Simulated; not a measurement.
# NbTe2: what a guessed cell relaxes into, part 4 of 4

Where does this trial cell of NbTe2 go when cell and atoms are let free?

DFT PBE, scalar-relativistic, plane waves, PAW.

**6. Final relaxation**

The end of the coarse run is made exact in the group found at a tolerance of 0.06 Å and reduced to its primitive cell.

input.yaml

```yaml
crystal:
  lattice:
    - [5.4614011621, 0.0, 0.0]
    - [0.0, 5.4614011621, 0.0]
    - [0.0, 0.0, 3.1544098374]
  atoms:
    - { symbol: Nb, position: [0.0, 0.0, 0.5] }
    - { symbol: Te, position: [0.5, 0.0, 0.5] }
    - { symbol: Te, position: [0.0, 0.5, 0.5] }
basis:
  ecutwfc: 420
kpoints:
  mp_grid: { grid: [8, 8, 14] }
hamiltonian:
  xc: pbe
scf:
  occupations: { method: gaussian, width: 0.1 }
output:
  forces: true
  stress: true
  eigenvalues: true
relax:
  adjacent_minimum: "off"
  f_tol: 0.01
  max_steps: 80
  cell: { stress_tol: 0.05 }
```

The run is started by

```sh
$ dft run input.yaml --threads 1 --pin off --max-ram 2560MiB --backend cpu --events-out ev --progress --plain --runs-dir out
```

The log of the run:

```text
Warning: RAYON_NUM_THREADS=1 ignored (pool sized by the plan → 1); use --threads N
Engine: dft, x86_64-unknown-linux-gnu
Pseudopotentials: kind: paw
Pseudopotential: Nb, paw, valence charge 13, recommended cutoff 420 eV (normal), Nb.paw
Pseudopotential: Te, paw, valence charge 16, recommended cutoff 420 eV (normal), Te.paw
Functional definition: PBE
  parameter kappa = 0.804
  parameter beta = 0.06672455060314922
  exchange = pbe_x(kappa = kappa, mu = beta*pi^2/3)
  correlation = pbe_c(beta = beta)
Crystal: 3 atoms, lattice volume = 94.086 Å³
Basis set: ecut = 420 eV, 1823 PW (Γ), exchange–correlation on 80×80×48 points (8 copies of the dense FFT grid, shifted against one another)
Bands: 27, of which v1, the nominal top of the filled ones, is band 23 counted from 1 (22 counted from 0)
Symmetry: 16 space group operations
Space group: P4/mmm (ITA 123), of the structure as read, at distance tolerance 4.5e-5 Å
k-points: 120 of 896
Non-local potential: Nb, projectors of the file, l = 0: 3, l = 1: 2, l = 2: 2, l = 3: 1
Non-local potential: Te, projectors of the file, l = 0: 2, l = 1: 2, l = 2: 2, l = 3: 2
PAW form: soft (Blöchl's): semilocal exchange-correlation on the pseudo side does not see the compensation charge
PAW one-centre angular grid: Nb, 590 points (default); XC on 64 Gauss nodes
PAW one-centre angular grid: Te, 590 points (default); XC on 64 Gauss nodes
Initial density: superposition of atomic densities (neutral atoms: chi_scale 0, normalization atom), corrected by the library's trained network
Initial wavefunctions: pseudopotential atomic-orbital guess
Functional: x = pbe(κ = 0.804, μ = 0.2195149727645171), c = pbe(β = 0.06672455060314922)
SCF iter   1: F=—  HF=-18511.331306 eV  |F-HF|=—  |Δ(HF+E_count)|=         —  Δρ=4.11e-3  dr2=1.78e-2  ethr=1.77e-3  ⟨swp⟩=6.1  Hψ=14417  notcnv=0
preconditioner: auto → LDOS  [metal: Δε(μ)=0.022 eV  Ē_g=6.235 eV  σ=0.100 eV  W_gap=0.12  n_scr=22 (ndim 8)  ℏωp=15.8 eV  f_vac=0.097  D(μ)=2.58/eV (n_scr^D=10)  β→1.0]
SCF iter   2: F=—  HF=-18511.330978 eV  |F-HF|=—  |Δ(HF+E_count)|=   3.28e-4  Δρ=1.93e-3  dr2=5.34e-3  ethr=3.96e-5  ⟨swp⟩=2.0  Hψ=6353  notcnv=0  defer=4
SCF iter   3: F=—  HF=-18511.329893 eV  |F-HF|=—  |Δ(HF+E_count)|=   1.08e-3  Δρ=3.76e-4  dr2=1.87e-4  ethr=1.19e-5  ⟨swp⟩=2.8  Hψ=5848  notcnv=0  defer=4
SCF iter   4: F=—  HF=-18511.329949 eV  |F-HF|=—  |Δ(HF+E_count)|=   5.62e-5  Δρ=9.03e-5  dr2=7.62e-6  ethr=4.16e-7  ⟨swp⟩=2.0  Hψ=3954  notcnv=0  defer=4
SCF iter   5: F=—  HF=-18511.329953 eV  |F-HF|=—  |Δ(HF+E_count)|=   4.02e-6  Δρ=2.51e-5  dr2=2.90e-7  ethr=1.69e-8  ⟨swp⟩=2.0  Hψ=4798  notcnv=0  defer=4
SCF iter   6: F=-18511.329954 eV  HF=-18511.329954 eV  |F-HF|=3.64e-8  |Δ(HF+E_count)|=   4.65e-7  Δρ=6.55e-6  dr2=5.85e-8  ethr=2.22e-10  ⟨swp⟩=7.4  Hψ=14771  notcnv=0
SCF 1 converged in 6 iterations: F = -18511.329954 eV  dr2 = 5.85e-8
relax step   1: F+E_penalty+E_count = -18511.32995373 eV  Δ(F+E_penalty+E_count) = +0.000e0 eV  max|allowed force component| = 1.236e-29 eV/Å  Δτ_max = 0.0000 Å  P = +0.056 GPa  Ω = 94.086 Å³  (6 SCF iters, dr2 threshold 1.00e-7 eV, accepted)
Crystal: 3 atoms, lattice volume = 92.450 Å³
Basis set: ecut = 420 eV, 1783 PW (Γ), exchange–correlation on 80×80×48 points (8 copies of the dense FFT grid, shifted against one another)
Initial density: handed on by an earlier stage of this run
Initial wavefunctions: those handed on with the density
iter 1 solved again at ethr=8.07e-5 eV; its pass at ethr=3.10e-3 eV (dr2=3.63e-2 eV) is discarded
SCF iter   1: F=—  HF=-18511.385463 eV  |F-HF|=—  |Δ(HF+E_count)|=         —  Δρ=4.05e-3  dr2=3.79e-2  ethr=8.07e-5  ⟨swp⟩=1.8  Hψ=18116  notcnv=0
preconditioner: auto → LDOS  [metal: Δε(μ)=0.003 eV  Ē_g=6.313 eV  σ=0.100 eV  W_gap=0.02  n_scr=22 (ndim 8)  ℏωp=15.9 eV  f_vac=0.099  D(μ)=3.30/eV (n_scr^D=30)  β→1.0]
SCF iter   2: F=—  HF=-18511.377569 eV  |F-HF|=—  |Δ(HF+E_count)|=   7.89e-3  Δρ=1.66e-3  dr2=5.23e-3  ethr=8.07e-5  ⟨swp⟩=2.0  Hψ=3431  notcnv=0
SCF iter   3: F=—  HF=-18511.377784 eV  |F-HF|=—  |Δ(HF+E_count)|=   2.15e-4  Δρ=7.04e-4  dr2=4.31e-4  ethr=1.16e-5  ⟨swp⟩=2.0  Hψ=3906  notcnv=0
SCF iter   4: F=—  HF=-18511.377621 eV  |F-HF|=—  |Δ(HF+E_count)|=   1.63e-4  Δρ=1.51e-4  dr2=2.94e-5  ethr=9.59e-7  ⟨swp⟩=2.0  Hψ=5915  notcnv=0
SCF iter   5: F=—  HF=-18511.377619 eV  |F-HF|=—  |Δ(HF+E_count)|=   1.22e-6  Δρ=2.67e-5  dr2=3.10e-7  ethr=6.53e-8  ⟨swp⟩=2.0  Hψ=3836  notcnv=0
SCF iter   6: F=-18511.377620 eV  HF=-18511.377620 eV  |F-HF|=1.01e-8  |Δ(HF+E_count)|=   7.58e-7  Δρ=5.88e-6  dr2=1.92e-8  ethr=6.67e-10  ⟨swp⟩=6.7  Hψ=13733  notcnv=0
SCF 2 converged in 6 iterations: F = -18511.377620 eV  dr2 = 1.92e-8
relax step   2: F+E_penalty+E_count = -18511.37762017 eV  Δ(F+E_penalty+E_count) = -4.767e-2 eV  max|allowed force component| = 2.209e-29 eV/Å  Δτ_max = 0.0000 Å  P = +0.393 GPa  Ω = 92.450 Å³  energy of the carried Pulay correction = +2.211e-4 eV  (6 SCF iters, dr2 threshold 3.00e-7 eV, accepted)
Crystal: 3 atoms, lattice volume = 93.805 Å³
iter 1 solved again at ethr=2.08e-5 eV; its pass at ethr=3.10e-3 eV (dr2=9.35e-3 eV) is discarded
SCF iter   1: F=—  HF=-18511.378779 eV  |F-HF|=—  |Δ(HF+E_count)|=         —  Δρ=1.66e-3  dr2=9.45e-3  ethr=2.08e-5  ⟨swp⟩=1.5  Hψ=17522  notcnv=0
preconditioner: auto → LDOS  [metal: Δε(μ)=0.007 eV  Ē_g=6.291 eV  σ=0.100 eV  W_gap=0.04  n_scr=22 (ndim 8)  ℏωp=15.8 eV  f_vac=0.104  D(μ)=3.51/eV (n_scr^D=30)  β→1.0]
SCF iter   2: F=—  HF=-18511.377536 eV  |F-HF|=—  |Δ(HF+E_count)|=   1.24e-3  Δρ=8.96e-4  dr2=7.98e-4  ethr=2.08e-5  ⟨swp⟩=2.0  Hψ=4012  notcnv=0
SCF iter   3: F=—  HF=-18511.377401 eV  |F-HF|=—  |Δ(HF+E_count)|=   1.35e-4  Δρ=2.19e-4  dr2=1.30e-4  ethr=1.77e-6  ⟨swp⟩=2.0  Hψ=5941  notcnv=0
SCF iter   4: F=—  HF=-18511.377374 eV  |F-HF|=—  |Δ(HF+E_count)|=   2.64e-5  Δρ=5.13e-5  dr2=7.94e-6  ethr=2.89e-7  ⟨swp⟩=1.6  Hψ=3362  notcnv=0
SCF iter   5: F=—  HF=-18511.377374 eV  |F-HF|=—  |Δ(HF+E_count)|=   7.43e-7  Δρ=1.41e-5  dr2=4.88e-7  ethr=1.76e-8  ⟨swp⟩=1.2  Hψ=3289  notcnv=0
SCF iter   6: F=-18511.377374 eV  HF=-18511.377374 eV  |F-HF|=2.14e-9  |Δ(HF+E_count)|=   2.42e-8  Δρ=3.11e-6  dr2=7.27e-9  ethr=6.67e-10  ⟨swp⟩=6.3  Hψ=13426  notcnv=0
SCF 3 converged in 6 iterations: F = -18511.377374 eV  dr2 = 7.27e-9
relax step   3: F+E_penalty+E_count = -18511.37737363 eV  Δ(F+E_penalty+E_count) = +2.465e-4 eV  max|allowed force component| = 2.314e-29 eV/Å  Δτ_max = 0.0000 Å  P = -0.614 GPa  Ω = 93.805 Å³  energy of the carried Pulay correction = +2.427e-5 eV  (6 SCF iters, dr2 threshold 3.00e-7 eV, rejected (line search))
[... 13 lines left out ...]
relax step   4: F+E_penalty+E_count = -18511.37909667 eV  Δ(F+E_penalty+E_count) = -1.477e-3 eV  max|allowed force component| = 1.841e-29 eV/Å  Δτ_max = 0.0000 Å  P = +0.032 GPa  Ω = 92.880 Å³  energy of the carried Pulay correction = +1.574e-4 eV  (8 SCF iters, accepted)
[... 10 lines left out ...]
relax step   5: F+E_penalty+E_count = -18511.38127963 eV  Δ(F+E_penalty+E_count) = -2.183e-3 eV  max|allowed force component| = 1.709e-30 eV/Å  Δτ_max = 0.0000 Å  P = -0.205 GPa  Ω = 93.071 Å³  energy of the carried Pulay correction = +1.266e-4 eV  (5 SCF iters, dr2 threshold 1.29e-7 eV, accepted)
[... 10 lines left out ...]
relax step   6: F+E_penalty+E_count = -18511.38244564 eV  Δ(F+E_penalty+E_count) = -1.166e-3 eV  max|allowed force component| = 2.235e-30 eV/Å  Δτ_max = 0.0000 Å  P = -0.247 GPa  Ω = 93.044 Å³  energy of the carried Pulay correction = +1.264e-4 eV  (5 SCF iters, dr2 threshold 3.00e-7 eV, accepted)
[... 10 lines left out ...]
relax step   7: F+E_penalty+E_count = -18511.38291867 eV  Δ(F+E_penalty+E_count) = -4.730e-4 eV  max|allowed force component| = 6.206e-29 eV/Å  Δτ_max = 0.0000 Å  P = -0.071 GPa  Ω = 92.814 Å³  energy of the carried Pulay correction = +1.615e-4 eV  (5 SCF iters, dr2 threshold 3.00e-7 eV, accepted)
[... 8 lines left out ...]
relax step   8: F+E_penalty+E_count = -18511.38308259 eV  Δ(F+E_penalty+E_count) = -1.639e-4 eV  max|allowed force component| = 2.038e-30 eV/Å  Δτ_max = 0.0000 Å  P = -0.026 GPa  Ω = 92.737 Å³  energy of the carried Pulay correction = +1.719e-4 eV  (4 SCF iters, dr2 threshold 1.23e-7 eV, accepted)
Basis set: ecut = 420 eV, 1813 PW (Γ), exchange–correlation on 80×80×40 points (8 copies of the dense FFT grid, shifted against one another)
Initial wavefunctions: pseudopotential atomic-orbital guess (no wavefunctions were taken with the density)
iter 1 solved again at ethr=1.27e-7 eV; its pass at ethr=3.10e-3 eV (dr2=5.73e-5 eV) is discarded
SCF iter   1: F=—  HF=-18511.381748 eV  |F-HF|=—  |Δ(HF+E_count)|=         —  Δρ=2.23e-4  dr2=1.43e-6  ethr=1.27e-7  ⟨swp⟩=4.1  Hψ=24369  notcnv=0
preconditioner: auto → LDOS  [metal: Δε(μ)=0.004 eV  Ē_g=6.371 eV  σ=0.100 eV  W_gap=0.02  n_scr=22 (ndim 8)  ℏωp=15.9 eV  f_vac=0.103  D(μ)=3.19/eV (n_scr^D=22)  β→1.0]
SCF iter   2: F=—  HF=-18511.382960 eV  |F-HF|=—  |Δ(HF+E_count)|=   1.21e-3  Δρ=1.06e-5  dr2=1.28e-7  ethr=3.18e-9  ⟨swp⟩=2.6  Hψ=5478  notcnv=0
SCF iter   3: F=—  HF=-18511.382960 eV  |F-HF|=—  |Δ(HF+E_count)|=   5.72e-9  Δρ=4.35e-6  dr2=1.03e-8  ethr=2.85e-10  ⟨swp⟩=2.0  Hψ=5949  notcnv=0
SCF iter   4: F=—  HF=-18511.382960 eV  |F-HF|=—  |Δ(HF+E_count)|=   2.31e-8  Δρ=7.13e-7  dr2=2.22e-10  ethr=2.29e-11  ⟨swp⟩=2.0  Hψ=5921  notcnv=0
SCF iter   5: F=-18511.382960 eV  HF=-18511.382960 eV  |F-HF|=6.55e-11  |Δ(HF+E_count)|=  9.75e-10  Δρ=2.39e-7  dr2=2.42e-11  ethr=1.00e-12  ⟨swp⟩=7.9  Hψ=17748  notcnv=0
SCF 9 converged in 5 iterations: F = -18511.382960 eV  dr2 = 2.42e-11
relax step   9: F+E_penalty+E_count = -18511.38296001 eV  Δ(F+E_penalty+E_count) = +1.226e-4 eV  max|allowed force component| = 1.972e-30 eV/Å  Δτ_max = 0.0000 Å  P = -0.027 GPa  Ω = 92.737 Å³  stress off target by 3.81e-2 GPa  SCF on the basis re-selected at this cell (its energy is not comparable with the rows above)  (5 SCF iters)
basis re-selected at this cell: Δ(F+E_penalty+E_count) = +1.226e-4 eV, ΔP = -0.001 GPa vs the last step (what re-selecting the basis moved, of the pressure what is left beyond the Pulay correction that the steps carried, after the strain that the cell walked since its last selection, with what the two solves' SCF thresholds leave and, on support functions, any second-order correction that the steps lacked; it is no measure of the basis error at this ecutwfc). The dense FFT grid was sized anew with the basis: this SCF ran on 40×40×20 points, the steps before it on 40×40×24, so part of this shift can come from that change (see relax.cell in the input reference). This SCF's stress stands 3.81e-2 GPa from its target on what of the cell is left free (relax.cell.stress_tol is 5.00e-2 GPa) and its largest allowed force component is 1.97e-30 eV/Å (relax.f_tol is 1.00e-2 eV/Å): within both
SCF converged after 5 iterations
Free energy (F): -18511.382960 eV
Harris-Foulkes:  -18511.382960 eV  (|F-HF|=6.55e-11)
Internal energy: -18511.367034 eV  (E = F + TS)
E sigma→0 (E₀):  -18511.374997 eV
Entropy (-TS):   -0.015926 eV (-5.309 meV/atom)
Fermi energy:    9.679586 eV
--- Per-component energies (eV) ---
  E_band       = -685.605341
  E_kinetic    = 753.337576
  E_local      = -3920.487219  (includes V_loc(G=0)·N_el)
  E_nonlocal   = -498.873666
  E_hartree    = 2133.807257
  E_xc         = -422.290190
  E_vxc        = -418.852599  (∫ρ·V_xc dr)
  E_paw        = -12398.854778  (= ΣΔE_a)
  E_vpaw       = -868.343629  (= ΣTr[D̂ρ^β])
  E_aug_tail   = -0.000345  (compensation charges beyond the density's cutoff)
  E_ewald      = -4158.005669
  E_smearing   = -0.015926  (= −TS)
  E_closure    = 0.000000  (closes the sum)
  Σ components = -18511.382960   (vs F -18511.382960, Δ=0.00e0)
--- Forces (eV/Å), atoms counted from 1 ---
  atom   1  Nb     0.00000000     0.00000000     0.00000000
  atom   2  Te    -0.00000000    -0.00000000     0.00000000
  atom   3  Te    -0.00000000     0.00000000     0.00000000
  max |Σ_I F_I| component: 3.55e-30 eV/Å
--- Stress (GPa, compression-positive) ---
       -0.022103       0.000000       0.000000
        0.000000      -0.022103       0.000000
        0.000000       0.000000      -0.038110
  P = ⅓ Tr σ = -0.0274 GPa (-0.274 kbar)
--- Band table (eV; the first three rows and the last of 120) ---
  k-point 0: bands = ["-45.6613", "-27.5851", "-27.5835", "-27.4391", "-27.4391", "-27.4304", "-27.4304", "-27.3354", "-27.3352", "-27.3167", "-27.3091", "-21.8786", "-21.8786", "-21.1540", "-3.3614", "-2.5621", "5.3802", "5.3802", "7.4208", "7.9121", "7.9121", "8.6470", "10.1079", "11.0937", "11.6072", "11.6072", "13.0800"]
  k-point 1: bands = ["-45.6581", "-27.5785", "-27.5768", "-27.4411", "-27.4411", "-27.4323", "-27.4323", "-27.3352", "-27.3350", "-27.3166", "-27.3089", "-21.8752", "-21.8752", "-21.1863", "-3.2809", "-2.4832", "5.4452", "5.4452", "7.5819", "7.9823", "7.9823", "8.6871", "10.0994", "11.0909", "11.4230", "11.4230", "12.5791"]
  k-point 2: bands = ["-45.6493", "-27.5597", "-27.5581", "-27.4465", "-27.4465", "-27.4376", "-27.4376", "-27.3346", "-27.3344", "-27.3161", "-27.3085", "-21.8656", "-21.8656", "-21.2759", "-3.0420", "-2.2484", "5.6363", "5.6363", "7.9828", "8.1867", "8.1867", "8.8028", "9.9853", "10.6786", "10.9483", "10.9483", "11.6312"]
  k-point 119: bands = ["-45.5965", "-27.4795", "-27.4773", "-27.4692", "-27.4679", "-27.4529", "-27.4529", "-27.3355", "-27.3355", "-27.3096", "-27.3096", "-21.7947", "-21.7947", "-21.7774", "0.0077", "0.0077", "4.0023", "4.0023", "5.5825", "6.5127", "6.9543", "9.4371", "9.4371", "10.7480", "10.8253", "11.4978", "12.8363"]
--- Relaxed structure (8 steps of the walk, 7 accepted, 1 SCFs on fresh bases) ---
  F+E_penalty+E_count = -18511.38296001 eV   max|allowed force component| = 1.972e-30 eV/Å   (the final SCF, on the basis selected at the relaxed cell)
  cell:  # Å, volume = 92.7373 Å³
    - [5.588266151712668, 3.1798392846947193e-34, 0.0]
    - [3.1798392846947193e-34, 5.588266151712668, 0.0]
    - [0.0, 0.0, 2.969616776204713]
  atoms:
    - { symbol: Nb, position: [5.596156043887379e-37, 2.3460808030143248e-37, 0.5] }
    - { symbol: Te, position: [0.5, 7.382621242512937e-37, 0.5] }
    - { symbol: Te, position: [8.753679473265367e-36, 0.5, 0.5] }
```

Run time: 44 s. Hardware: 1 thread of AMD EPYC 9R45 (Zen 5), shared host; peak memory 0.6 GiB.

The steps of the relaxation:

| step | energy from step 1 (eV/cell) | largest force component (eV/Å) | pressure (GPa) | volume (Å³) |
| --- | --- | --- | --- | --- |
| 1 | 0.0000 | 0.0000 | 0.06 | 94.09 |
| 2 | -0.0477 | 0.0000 | 0.39 | 92.45 |
| 3 | -0.0474 | 0.0000 | -0.61 | 93.81 |
| 4 | -0.0491 | 0.0000 | 0.03 | 92.88 |
| 5 | -0.0513 | 0.0000 | -0.21 | 93.07 |
| 6 | -0.0525 | 0.0000 | -0.25 | 93.04 |
| 7 | -0.0530 | 0.0000 | -0.07 | 92.81 |
| 8 | -0.0531 | 0.0000 | -0.03 | 92.74 |
| 9 | -0.0530 | 0.0000 | -0.03 | 92.74 |

Step 1 is the start. Step 9 repeats the geometry before it on a plane-wave basis chosen anew for that cell, so its energy need not be comparable with the rows above. Step 3 was tried and not accepted.

|  | before | after | change |
| --- | --- | --- | --- |
| a (Å) | 5.461 | 5.588 | +2.3 % |
| b (Å) | 5.461 | 5.588 | +2.3 % |
| c (Å) | 3.154 | 2.970 | -5.9 % |
| volume (Å³/atom) | 31.36 | 30.91 | -1.4 % |
| shortest distance (Å) | 2.731 | 2.794 | +2.3 % |
| space group (0.01 Å) | P4/mmm | P4/mmm | same |

Forces and stress were held to the start's 16 operations: a distortion of lower symmetry was not tested.

**7. What came out**

This closing draws on all 4 parts. Changes of volume or cell count from the first structure of part 1.

```
                              quantity                                                                      value
symmetry at the end (tolerance 0.05 Å)                                               space group P4/mmm (No. 123)
                     conventional cell  a = 5.588 Å, b = 5.588 Å, c = 2.970 Å, α = 90.00°, β = 90.00°, γ = 90.00°
                                volume                                                              30.91 Å³/atom
              energy over the elements                                                              +0.28 eV/atom
                       gap on the mesh                                                               none (metal)
```

In words: The symmetry goes from space group P4mm (No. 99) to space group P4/mmm (No. 123), and the volume per atom grows by 3.3 % from the first guess. With a positive formation energy it can't be a ground state. No finished test with a distortion of lower symmetry is shown, so the end may be a saddle point. Spin-orbit coupling is left out for Te. Other magnetic orders were not searched.
